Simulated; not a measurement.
# HfZr2: a trial structure relaxed

Aim: relax HfZr2 from this start, MoSi2 (C11b) type (I4/mmm, No. 139), and see where it ends.

Method: DFT PBE, scalar-relativistic, plane waves, PAW.

## Step 1: The system as given

It takes space group I4/mmm (No. 139, tetragonal). The conventional cell has a = 3.446 Å, b = 3.446 Å, c = 8.454 Å, α = 90.00°, β = 90.00°, γ = 90.00°. Zr (site symmetry 4mm) is surrounded by 5 Zr at 2.79 to 2.83 Å and 5 Hf at 2.81 to 2.83 Å. Hf (site symmetry 4/mmm) is surrounded by 10 Zr at 2.81 to 2.83 Å.

As a file:

```cif
data_structure
_symmetry_space_group_name_H-M 'I4/mmm'
_symmetry_Int_Tables_number 139
_cell_length_a 3.4464
_cell_length_b 3.4464
_cell_length_c 8.4544
_cell_angle_alpha 90.000
_cell_angle_beta 90.000
_cell_angle_gamma 90.000
_cell_volume 100.42
loop_
_atom_site_label
_atom_site_type_symbol
_atom_site_symmetry_multiplicity
_atom_site_Wyckoff_symbol
_atom_site_fract_x
_atom_site_fract_y
_atom_site_fract_z
_atom_site_occupancy
Zr1 Zr 4 e 0.50000 0.50000 0.16500 1
Hf1 Hf 2 a 0.00000 0.00000 0.00000 1
```

## Step 2: Probe: one point at the start

input.yaml reads:

```yaml
crystal:
  lattice:
    - [-1.7231809657, 1.7231809657, 4.2271783066]
    - [1.7231809657, -1.7231809657, 4.2271783066]
    - [1.7231809657, 1.7231809657, -4.2271783066]
  atoms:
    - { symbol: Zr, position: [0.665, 0.665, 0.0] }
    - { symbol: Zr, position: [0.335, 0.335, 0.0] }
    - { symbol: Hf, position: [0.0, 0.0, 0.0] }
basis:
  ecutwfc: 420
kpoints:
  mp_grid: { grid: [8, 8, 8] }
hamiltonian:
  xc: pbe
scf:
  occupations: { method: gaussian, width: 0.1 }
  lower_state_search: "off"
output:
  forces: true
  stress: true
  eigenvalues: true
```

Command:

```sh
dft run input.yaml --threads 1 --pin off --max-ram 2560MiB --backend cpu --events-out ev --progress --plain --runs-dir out
```

The log of the run, cut to the lines that bear on the results:

```text
[...]
SCF converged after 7 iterations
Free energy (F): -24086.669293 eV
[...]
E sigma→0 (E₀):  -24086.661998 eV
Entropy (-TS):   -0.014590 eV (-4.863 meV/atom)
Fermi energy:    22.166074 eV
[...]
--- Forces (eV/Å), atoms counted from 1 ---
  atom   1  Zr     0.00000000     0.00000000     0.35871454
  atom   2  Zr     0.00000000     0.00000000    -0.35871454
  atom   3  Hf     0.00000000     0.00000000     0.00000000
[...]
--- Stress (GPa, compression-positive) ---
       45.552079       0.000000       0.000000
        0.000000      45.552079      -0.000000
        0.000000       0.000000      48.255471
  P = ⅓ Tr σ = 46.4532 GPa (464.532 kbar)
--- Band table (eV; the first three rows and the last of 59) ---
[...]
```

Wall time 4.5 s (1 thread of Arm Neoverse V2, shared host); peak memory 0.37 GiB.

The probe gives pressure 46.5 GPa, largest force 0.36 eV/Å, gap on this mesh none (metal). Stress or forces are large, so a loose relaxation on a coarse mesh comes first.

(Continued in part 2 of 3.)
